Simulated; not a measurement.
# CaOsO3 (Pm-3m): convergence test of the k-point mesh, by script

Computed with the Python package of the program. Level of theory: DFT r2SCAN, plane waves, PAW.

**1. The structure**

The structure is cubic, space group Pm-3m (No. 221). Conventional cell: a = 3.952 Å, b = 3.952 Å, c = 3.952 Å, α = 90.00°, β = 90.00°, γ = 90.00°. Around Ca (site symmetry m-3m) lie 12 O at 2.79 Å. Os (site symmetry m-3m) is surrounded by 6 O at 1.98 Å. O (site symmetry 4/mmm) has 2 Os at 1.98 Å and 4 Ca at 2.79 Å as nearest neighbours.

No structure file is read: the coordinates are typed or built in the script.

**2. The script**

run_kconv.py reads:

```python
'''k-point test for CaOsO3.'''

import csv
import warnings

import dft as az

warnings.simplefilter('ignore', az.DeckWarning)

system = (
    az.Lattice.of([3.952163, 0.0, 0.0], [0.0, 3.952163, 0.0], [0.0, 0.0, 3.952163])
    .atom('Ca', [0.0, 0.0, 0.0])
    .atom('Os', [0.5, 0.5, 0.5])
    .atom('O', [0.5, 0.5, 0.0])
    .atom('O', [0.5, 0.0, 0.5])
    .atom('O', [0.0, 0.5, 0.5])
)

calc = (
    system.calculation()
    .functional('r2scan')
    .occupations('fermi_dirac', width=0.15)
)

rows = []
for value in [0.8, 0.6, 0.5, 0.4, 0.33]:
    rep = calc.kpoints(spacing=value).run(threads=1).report
    rows.append((value, rep['free_energy_ev'] / len(rep['lattice']['sites']), rep['n_iterations'], rep['n_kpoints']))

with open('kconv.csv', 'w', newline='') as handle:
    writer = csv.writer(handle)
    writer.writerow(['spacing (1/A)', 'F/atom (eV)', 'iterations', 'k-points'])
    writer.writerows([round(v, 5) if isinstance(v, float) else v for v in row] for row in rows)

# the last row is the reference
for row in rows[:-1]:
    shift = 1000 * (row[1] - rows[-1][1])
    print(f'{row[0]}: {shift:+.2f} meV/atom' + ('  (within 5 meV)' if abs(shift) < 5 else ''))
```

**3. Running it**

Run with:

```
$ python run_kconv.py
```

What time and memory should one allow on 1 thread of Arm Neoverse V2, shared host?

About 9.7 s, with a peak of 0.45 GiB.
